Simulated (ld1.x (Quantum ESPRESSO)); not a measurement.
# A TM potential for promethium, from input to tests, part 2 of 2

Aim: build the potential from the settings below, then test how well it stands in for the atom: other configurations, scattering, ghost states and the plane-wave cutoff that it needs.

ld1.x (Quantum ESPRESSO) 7.5; PBEsol, scalar-relativistic. Earlier steps stand in the parts before.

**3. Transferability test**

Contents of Pm.test.in:

```
 &input
   title='Pm', zed=61., rel=1, dft='PBESOL', iswitch=2,
   config='[Xe] 4f5 5d0 6s0 6p0'
 /
 &test
   file_pseudo='Pm.UPF', nconf=8,
   configts(1)='4d10 4f5 5s2 5p6 5d0 6s0 6p0',
   configts(2)='4d10 4f5 5s2 5p6 5d0 6s2 6p0',
   configts(3)='4d10 4f5 5s2 5p6 5d0 6s1 6p0',
   configts(4)='4d10 4f4 5s2 5p6 5d0 6s0 6p0',
   configts(5)='4d9 4f5 5s2 5p6 5d0 6s2 6p0',
   configts(6)='4d10 4f5 5s2 5p6 5d1 6s1 6p0',
   configts(7)='4d10 4f5 5s2 5p6 5d1 6s0 6p0',
   configts(8)='4d10 4f4 5s2 5p6 5d0 6s2 6p0'
 /
```

Launch:

```sh
ld1.x < Pm.test.in > Pm.test.out
```

Pm.test.out, the pseudopotential blocks, each with the warnings that came before it:

```text
     ---------------------- Testing the pseudopotential ----------------------

     Pm
     scalar relativistic calculation

     atomic number is 61.00   valence charge is 25.00
     dft =PBESOL   lsd =0 sic =0 latt =0  beta=0.20 tr2=1.0E-14
     mesh =1259 r(mesh) = 100.89962 xmin = -7.00 dx = 0.01250

     n l     nl             e AE (Ry)        e PS (Ry)    De AE-PS (Ry)
     3 2     4D   1(10.00)       -9.97186       -9.97207        0.00021
     4 3     4F   1( 5.00)       -1.11842       -1.11841       -0.00000
     1 0     5S   1( 2.00)       -4.04851       -4.04851       -0.00000
     2 1     5P   1( 6.00)       -2.63052       -2.63052        0.00000
     4 2     5D   1( 0.00)       -0.99548       -0.80131       -0.19418  !
     2 0     6S   1( 0.00)       -0.98657       -0.96853       -0.01805  !
     3 1     6P   1( 0.00)       -0.70339       -0.69922       -0.00417

     eps = 2.9E-15  iter =  6

     Etot =  -20032.713119 Ry,  -10016.356560 Ha, -272558.947124 eV
     Etotps =  -619.642390 Ry,    -309.821195 Ha,   -8430.664201 eV

     Ekin =     355.576708 Ry,     177.788354 Ha,    4837.867576 eV
     Encl =    -999.252271 Ry,    -499.626135 Ha,  -13595.519745 eV
     Ehrt =     451.754091 Ry,     225.877046 Ha,    6146.427534 eV
     Ecxc =    -103.208626 Ry,     -51.604313 Ha,   -1404.224891 eV
     (Ecc =     -47.330376 Ry,     -23.665188 Ha,    -643.962574 eV)
     Epseu=    -324.512293 Ry,    -162.256147 Ha,   -4415.214675 eV

     ---------------------- End of pseudopotential test ----------------------

     Warning: n=3, l=2 expected 0 nodes, found 1
     ---------------------- Testing the pseudopotential ----------------------

     Pm
     scalar relativistic calculation

     atomic number is 61.00   valence charge is 25.00
     dft =PBESOL   lsd =0 sic =0 latt =0  beta=0.20 tr2=1.0E-14
     mesh =1259 r(mesh) = 100.89962 xmin = -7.00 dx = 0.01250

     n l     nl             e AE (Ry)        e PS (Ry)    De AE-PS (Ry)
     3 2     4D   1(10.00)       -9.01464       -9.02625        0.01161  !
     4 3     4F   1( 5.00)       -0.16088       -0.17318        0.01229  !
     1 0     5S   1( 2.00)       -3.07958       -3.09530        0.01572  !
     2 1     5P   1( 6.00)       -1.66715       -1.68203        0.01488  !
     4 2     5D   1( 0.00)       -0.13369       -0.04406       -0.08963  !
     2 0     6S   1( 2.00)       -0.26167       -0.25872       -0.00294
     3 1     6P   1( 0.00)       -0.08849       -0.09190        0.00341

     eps = 3.0E-15  iter = 20

     Etot =  -20033.942866 Ry,  -10016.971433 Ha, -272575.678672 eV
     Etotps =  -620.854356 Ry,    -310.427178 Ha,   -8447.153836 eV
     dEtot_ae =      -1.229746 Ry
     dEtot_ps =      -1.211966 Ry,   Delta E=      -0.017780 Ry

     Ekin =     354.927442 Ry,     177.463721 Ha,    4829.033863 eV
     Encl =   -1022.981594 Ry,    -511.490797 Ha,  -13918.373634 eV
     Ehrt =     474.398675 Ry,     237.199337 Ha,    6454.522787 eV
     Ecxc =    -103.733028 Ry,     -51.866514 Ha,   -1411.359745 eV
     (Ecc =     -47.330376 Ry,     -23.665188 Ha,    -643.962574 eV)
     Epseu=    -323.465851 Ry,    -161.732926 Ha,   -4400.977106 eV

     ---------------------- End of pseudopotential test ----------------------

     ---------------------- Testing the pseudopotential ----------------------

     Pm
     scalar relativistic calculation

     atomic number is 61.00   valence charge is 25.00
     dft =PBESOL   lsd =0 sic =0 latt =0  beta=0.20 tr2=1.0E-14
     mesh =1259 r(mesh) = 100.89962 xmin = -7.00 dx = 0.01250

     n l     nl             e AE (Ry)        e PS (Ry)    De AE-PS (Ry)
     3 2     4D   1(10.00)       -9.45586       -9.46279        0.00693  !
     4 3     4F   1( 5.00)       -0.60282       -0.61021        0.00740  !
     1 0     5S   1( 2.00)       -3.52678       -3.53610        0.00932  !
     2 1     5P   1( 6.00)       -2.11321       -2.12199        0.00878  !
     4 2     5D   1( 0.00)       -0.53494       -0.39510       -0.13984  !
     2 0     6S   1( 1.00)       -0.61061       -0.60218       -0.00842  !
     3 1     6P   1( 0.00)       -0.38535       -0.38701        0.00166

     eps = 2.4E-15  iter = 13

     Etot =  -20033.509903 Ry,  -10016.754951 Ha, -272569.787911 eV
     Etotps =  -620.426682 Ry,    -310.213341 Ha,   -8441.335042 eV
     dEtot_ae =      -0.796783 Ry
     dEtot_ps =      -0.784292 Ry,   Delta E=      -0.012491 Ry

     Ekin =     355.225894 Ry,     177.612947 Ha,    4833.094504 eV
     Encl =   -1012.023576 Ry,    -506.011788 Ha,  -13769.282203 eV
     Ehrt =     463.727515 Ry,     231.863758 Ha,    6309.334262 eV
     Ecxc =    -103.469637 Ry,     -51.734819 Ha,   -1407.776132 eV
     (Ecc =     -47.330376 Ry,     -23.665188 Ha,    -643.962574 eV)
     Epseu=    -323.886878 Ry,    -161.943439 Ha,   -4406.705472 eV

     ---------------------- End of pseudopotential test ----------------------

     ---------------------- Testing the pseudopotential ----------------------

     Pm
     scalar relativistic calculation

     atomic number is 61.00   valence charge is 25.00
     dft =PBESOL   lsd =0 sic =0 latt =0  beta=0.20 tr2=1.0E-14
     mesh =1259 r(mesh) = 100.89962 xmin = -7.00 dx = 0.01250

     n l     nl             e AE (Ry)        e PS (Ry)    De AE-PS (Ry)
     3 2     4D   1(10.00)      -11.28237      -11.28131       -0.00105
     4 3     4F   1( 4.00)       -2.33017       -2.30929       -0.02088  !
     1 0     5S   1( 2.00)       -5.09507       -5.11285        0.01778  !
     2 1     5P   1( 6.00)       -3.60648       -3.61542        0.00894  !
     4 2     5D   1( 0.00)       -1.78275       -1.47549       -0.30726  !
     2 0     6S   1( 0.00)       -1.57768       -1.54896       -0.02872  !
     3 1     6P   1( 0.00)       -1.21223       -1.20476       -0.00747  !

     eps = 8.0E-15  iter = 11

     Etot =  -20031.005277 Ry,  -10015.502639 Ha, -272535.710750 eV
     Etotps =  -617.944804 Ry,    -308.972402 Ha,   -8407.567373 eV
     dEtot_ae =       1.707842 Ry
     dEtot_ps =       1.697586 Ry,   Delta E=       0.010256 Ry

     Ekin =     342.943025 Ry,     171.471512 Ha,    4665.977555 eV
     Encl =    -969.000374 Ry,    -484.500187 Ha,  -13183.921729 eV
     Ehrt =     424.899727 Ry,     212.449863 Ha,    5781.055289 eV
     Ecxc =    -101.738414 Ry,     -50.869207 Ha,   -1384.221635 eV
     (Ecc =     -47.330376 Ry,     -23.665188 Ha,    -643.962574 eV)
     Epseu=    -315.048768 Ry,    -157.524384 Ha,   -4286.456853 eV

     ---------------------- End of pseudopotential test ----------------------

     ---------------------- Testing the pseudopotential ----------------------

     Pm
     scalar relativistic calculation

     atomic number is 61.00   valence charge is 25.00
     dft =PBESOL   lsd =0 sic =0 latt =0  beta=0.20 tr2=1.0E-14
     mesh =1259 r(mesh) = 100.89962 xmin = -7.00 dx = 0.01250

     n l     nl             e AE (Ry)        e PS (Ry)    De AE-PS (Ry)
     3 2     4D   1( 9.00)      -10.26453      -10.37285        0.10831  !
     4 3     4F   1( 5.00)       -1.27073       -1.28948        0.01875  !
     1 0     5S   1( 2.00)       -3.97559       -4.02853        0.05294  !
     2 1     5P   1( 6.00)       -2.48979       -2.51589        0.02610  !
     4 2     5D   1( 0.00)       -0.74447       -0.53123       -0.21324  !
     2 0     6S   1( 2.00)       -0.72626       -0.71875       -0.00751  !
     3 1     6P   1( 0.00)       -0.46165       -0.46502        0.00336

     eps = 7.2E-15  iter = 15

     Etot =  -20024.339125 Ry,  -10012.169562 Ha, -272445.013119 eV
     Etotps =  -611.180513 Ry,    -305.590257 Ha,   -8315.534509 eV
     dEtot_ae =       8.373995 Ry
     dEtot_ps =       8.461876 Ry,   Delta E=      -0.087881 Ry

     Ekin =     345.158484 Ry,     172.579242 Ha,    4696.120414 eV
     Encl =    -994.581988 Ry,    -497.290994 Ha,  -13531.977319 eV
     Ehrt =     447.935571 Ry,     223.967785 Ha,    6094.473913 eV
     Ecxc =    -101.852705 Ry,     -50.926353 Ha,   -1385.776650 eV
     (Ecc =     -47.330376 Ry,     -23.665188 Ha,    -643.962574 eV)
     Epseu=    -307.839875 Ry,    -153.919937 Ha,   -4188.374866 eV

     ---------------------- End of pseudopotential test ----------------------

     ---------------------- Testing the pseudopotential ----------------------

     Pm
     scalar relativistic calculation

     atomic number is 61.00   valence charge is 25.00
     dft =PBESOL   lsd =0 sic =0 latt =0  beta=0.20 tr2=1.0E-14
     mesh =1259 r(mesh) = 100.89962 xmin = -7.00 dx = 0.01250

     n l     nl             e AE (Ry)        e PS (Ry)    De AE-PS (Ry)
     3 2     4D   1(10.00)       -8.93832       -9.05056        0.11223  !
     4 3     4F   1( 5.00)       -0.08307       -0.19458        0.11151  !
     1 0     5S   1( 2.00)       -2.99449       -3.11396        0.11947  !
     2 1     5P   1( 6.00)       -1.58756       -1.70088        0.11332  !
     4 2     5D   1( 1.00)       -0.08883       -0.06075       -0.02808  !
     2 0     6S   1( 1.00)       -0.23271       -0.27315        0.04044  !
     3 1     6P   1( 0.00)       -0.07536       -0.09796        0.02261  !

     eps = 4.5E-15  iter = 23

     Etot =  -20033.806097 Ry,  -10016.903048 Ha, -272573.817836 eV
     Etotps =  -620.640843 Ry,    -310.320422 Ha,   -8444.248855 eV
     dEtot_ae =      -1.092977 Ry
     dEtot_ps =      -0.998454 Ry,   Delta E=      -0.094524 Ry

     Ekin =     355.437873 Ry,     177.718937 Ha,    4835.978631 eV
     Encl =   -1022.456940 Ry,    -511.228470 Ha,  -13911.235351 eV
     Ehrt =     473.863160 Ry,     236.931580 Ha,    6447.236739 eV
     Ecxc =    -103.710334 Ry,     -51.855167 Ha,   -1411.050975 eV
     (Ecc =     -47.330376 Ry,     -23.665188 Ha,    -643.962574 eV)
     Epseu=    -323.774604 Ry,    -161.887302 Ha,   -4405.177899 eV

     ---------------------- End of pseudopotential test ----------------------

     ---------------------- Testing the pseudopotential ----------------------

     Pm
     scalar relativistic calculation

     atomic number is 61.00   valence charge is 25.00
     dft =PBESOL   lsd =0 sic =0 latt =0  beta=0.20 tr2=1.0E-14
     mesh =1259 r(mesh) = 100.89962 xmin = -7.00 dx = 0.01250

     n l     nl             e AE (Ry)        e PS (Ry)    De AE-PS (Ry)
     3 2     4D   1(10.00)       -9.32495       -9.43112        0.10617  !
     4 3     4F   1( 5.00)       -0.47138       -0.57402        0.10264  !
     1 0     5S   1( 2.00)       -3.38831       -3.49445        0.10614  !
     2 1     5P   1( 6.00)       -1.98326       -2.08154        0.09828  !
     4 2     5D   1( 1.00)       -0.44339       -0.37040       -0.07299  !
     2 0     6S   1( 0.00)       -0.54321       -0.57861        0.03540  !
     3 1     6P   1( 0.00)       -0.33391       -0.37038        0.03647  !

     eps = 9.4E-15  iter = 19

     Etot =  -20033.421830 Ry,  -10016.710915 Ha, -272568.589618 eV
     Etotps =  -620.218946 Ry,    -310.109473 Ha,   -8438.508649 eV
     dEtot_ae =      -0.708710 Ry
     dEtot_ps =      -0.576556 Ry,   Delta E=      -0.132154 Ry

     Ekin =     355.897742 Ry,     177.948871 Ha,    4842.235454 eV
     Encl =   -1012.963582 Ry,    -506.481791 Ha,  -13782.071637 eV
     Ehrt =     464.591196 Ry,     232.295598 Ha,    6321.085238 eV
     Ecxc =    -103.508495 Ry,     -51.754247 Ha,   -1408.304812 eV
     (Ecc =     -47.330376 Ry,     -23.665188 Ha,    -643.962574 eV)
     Epseu=    -324.235807 Ry,    -162.117904 Ha,   -4411.452892 eV

     ---------------------- End of pseudopotential test ----------------------

     ---------------------- Testing the pseudopotential ----------------------

     Pm
     scalar relativistic calculation

     atomic number is 61.00   valence charge is 25.00
     dft =PBESOL   lsd =0 sic =0 latt =0  beta=0.20 tr2=1.0E-14
     mesh =1259 r(mesh) = 100.89962 xmin = -7.00 dx = 0.01250

     n l     nl             e AE (Ry)        e PS (Ry)    De AE-PS (Ry)
     3 2     4D   1(10.00)      -10.12116      -10.13608        0.01493  !
     4 3     4F   1( 4.00)       -1.17475       -1.17317       -0.00158
     1 0     5S   1( 2.00)       -3.94540       -3.98274        0.03733  !
     2 1     5P   1( 6.00)       -2.47047       -2.49845        0.02798  !
     4 2     5D   1( 0.00)       -0.74022       -0.53392       -0.20630  !
     2 0     6S   1( 2.00)       -0.72467       -0.71616       -0.00852  !
     3 1     6P   1( 0.00)       -0.46064       -0.46459        0.00395

     eps = 9.7E-15  iter = 15

     Etot =  -20033.298064 Ry,  -10016.649032 Ha, -272566.905707 eV
     Etotps =  -620.204019 Ry,    -310.102010 Ha,   -8438.305561 eV
     dEtot_ae =      -0.584945 Ry
     dEtot_ps =      -0.561630 Ry,   Delta E=      -0.023316 Ry

     Ekin =     343.051442 Ry,     171.525721 Ha,    4667.452650 eV
     Encl =    -997.490664 Ry,    -498.745332 Ha,  -13571.551861 eV
     Ehrt =     450.905134 Ry,     225.452567 Ha,    6134.876879 eV
     Ecxc =    -102.452995 Ry,     -51.226497 Ha,   -1393.944005 eV
     (Ecc =     -47.330376 Ry,     -23.665188 Ha,    -643.962574 eV)
     Epseu=    -314.216937 Ry,    -157.108469 Ha,   -4275.139223 eV

     ---------------------- End of pseudopotential test ----------------------
```

Energies count from the reference configuration 4d10 4f5 5s2 5p6 5d0 6s0 6p0; the error is all-electron less pseudo. A star marks tests that logged a warning.

```tsv
valence configuration	charge	ΔE all-electron (eV)	error AE − PS (meV)
4d10 4f5 5s2 5p6 5d0 6s2 6p0 *	0	-16.732	-242
4d10 4f5 5s2 5p6 5d0 6s1 6p0	+1	-10.841	-170
4d10 4f4 5s2 5p6 5d0 6s0 6p0	+3	23.236	+140
4d9 4f5 5s2 5p6 5d0 6s2 6p0	+1	113.934	-1196
4d10 4f5 5s2 5p6 5d1 6s1 6p0	0	-14.871	-1286
4d10 4f5 5s2 5p6 5d1 6s0 6p0	+1	-9.642	-1798
4d10 4f4 5s2 5p6 5d0 6s2 6p0	+1	-7.959	-317
```

**4. Scattering by logarithmic derivatives**

Taken from the files of the generation run. The phase is arctan(r·u′/u) with u = r·R, unwrapped, with energies in Ry. A pole is an energy at which the radial function vanishes at the test radius. The pseudo phase is shifted by a multiple of π to meet the all-electron one at the reference energy. Levels narrower than the energy grid can be missing from the poles. The last column is the largest difference on the grid between −1 and +1 Ry.

| channel | radius (bohr) | reference (Ry) | poles AE | poles PS | window around the reference with phases within 0.05 rad (Ry) | largest difference near zero (rad) |
| --- | --- | --- | --- | --- | --- | --- |
| s | 2.99 | -4.05 | -3.98, 1.74 | -3.98, 1.98 | below -1.2 | 0.195 |
| p | 2.99 | -2.63 | -2.44, 3.01 | -2.44, 3.04 | below -0.2 | 0.129 |
| d | 2.99 | -9.97 | -0.25 | 0.47 | below -1.8 | 1.088 |
| f | 2.99 | -1.12 | -1.07, 2.44 | -1.07, 2.92 | below 0.0 | 0.313 |

Phases (rad) along the scan:

```csv
E (Ry),d AE,d PS,s AE,s PS
-12.00,1.470,1.470,1.466,1.466
-11.52,1.467,1.467,1.463,1.463
-11.04,1.465,1.465,1.460,1.460
-10.56,1.462,1.462,1.457,1.457
-10.08,1.459,1.459,1.454,1.454
-9.60,1.456,1.456,1.450,1.450
-9.12,1.453,1.453,1.446,1.446
-8.64,1.449,1.449,1.442,1.442
-8.16,1.445,1.445,1.437,1.437
-7.68,1.440,1.440,1.431,1.431
-7.20,1.435,1.435,1.425,1.425
-6.72,1.430,1.430,1.417,1.417
-6.24,1.423,1.423,1.408,1.408
-5.76,1.415,1.416,1.396,1.396
-5.28,1.407,1.407,1.380,1.380
-4.80,1.396,1.396,1.353,1.353
-4.32,1.383,1.383,1.254,1.254
-3.84,1.366,1.367,-1.686,-1.685
-3.36,1.343,1.345,-1.772,-1.771
-2.88,1.310,1.315,-1.819,-1.817
-2.40,1.257,1.267,-1.875,-1.871
-1.92,1.147,1.183,-1.964,-1.954
-1.44,0.769,0.980,-2.143,-2.116
-0.96,-0.957,0.130,-2.655,-2.543
-0.48,-1.487,-1.146,-3.802,-3.622
0.00,-1.636,-1.453,-4.345,-4.273
0.48,-1.732,-1.572,-4.533,-4.495
0.96,-1.840,-1.647,-4.626,-4.599
1.44,-2.031,-1.713,-4.684,-4.662
1.92,-2.607,-1.792,-4.728,-4.708
2.40,-3.878,-1.919,-4.766,-4.745
2.88,-4.356,-2.220,-4.803,-4.781
3.36,-4.517,-3.224,-4.846,-4.821
3.84,-4.598,-4.153,-4.904,-4.875
4.32,-4.648,-4.424,-4.997,-4.967
4.80,-4.685,-4.537,-5.200,-5.220
```

**5. Plane-wave convergence, by spherical Bessel functions**

This step uses the generator's waves and projectors in a separate script. Basis: spherical Bessel functions vanishing at 20 bohr, q² up to the cutoff; potential fixed at the reference.

All-electron valence levels (Ry): 5s -4.0485, 6s -0.9866, 5p -2.6305, 6p -0.7034, 4d -9.9719, 5d -0.9955, 4f -1.1184. The lowest levels of each channel (Ry) by cutoff; the last column sums, over occupied levels, occupation times the distance from the level at 400 Ry. A positive value at high cutoff is not a bound level.

```csv
cutoff (Ry),s #1,s #2,p #1,p #2,d #1,d #2,f #1,Σ f·Δε (mRy)
8,-3.9718,-0.9470,-2.5892,-0.6910,-1.0710,-0.3913,-0.2997,93504.6
15,-4.0369,-0.9648,-2.6303,-0.6991,-1.3271,-0.4386,-0.3017,90556.9
25,-4.0452,-0.9676,-2.6305,-0.6992,-1.8718,-0.5196,-0.3024,85089.2
40,-4.0483,-0.9685,-2.6305,-0.6992,-4.0195,-0.6789,-0.3037,63598.9
55,-4.0484,-0.9685,-2.6305,-0.6992,-6.4335,-0.7508,-0.3085,39434.4
90,-4.0485,-0.9685,-2.6305,-0.6992,-9.2452,-0.7937,-0.8197,8761.9
120,-4.0485,-0.9685,-2.6305,-0.6992,-9.8184,-0.7998,-1.0955,1651.2
180,-4.0485,-0.9685,-2.6305,-0.6992,-9.9694,-0.8013,-1.1180,28.1
200,-4.0485,-0.9685,-2.6305,-0.6992,-9.9713,-0.8013,-1.1181,8.3
260,-4.0485,-0.9685,-2.6305,-0.6992,-9.9716,-0.8013,-1.1183,4.4
400,-4.0485,-0.9685,-2.6305,-0.6992,-9.9720,-0.8013,-1.1184,0.0
```

The sum stays within 10 mRy from 200 Ry and within 1 mRy only somewhere over 300 Ry. The sum leaves out empty levels, which can need more. Ghost test: no level below the all-electron spectrum of its channel (s, p, d, f tested).

**6. Results**

The summary covers parts 1 to 2.

| quantity | value |
| --- | --- |
| cutoffs for 10 and 1 mRy, occupied levels | 200 Ry and over 300 Ry |
| bound ghosts | none found |
| largest test error (AE − PS) | -1798 meV, for 4d10 4f5 5s2 5p6 5d1 6s0 6p0 |
| largest phase difference near zero energy, channels read | 1.088 rad |

What this shows: The worst unpolarised test, 4d10 4f5 5s2 5p6 5d1 6s0 6p0, is off by 1798 meV on 9.6 eV; by total energies transferability rates as poor. It counts as very hard, with 200 Ry needed at the looser tolerance. The tighter tolerance needs over 300 Ry, and converged work needs a cutoff nearer that. The slowest occupied level is 4d: taken alone it needs 200 Ry to come within 1 mRy, against 160 Ry for 4f. It is free of bound ghosts as far as tested. Of the channels read, d scatters worst near zero energy, by up to 1.09 rad. All of this concerns the isolated atom, not yet a solid.

Timing: the run behind this took 2.3 s of wall time on one thread of Arm Neoverse V1. The machine was shared, so the time is rough.
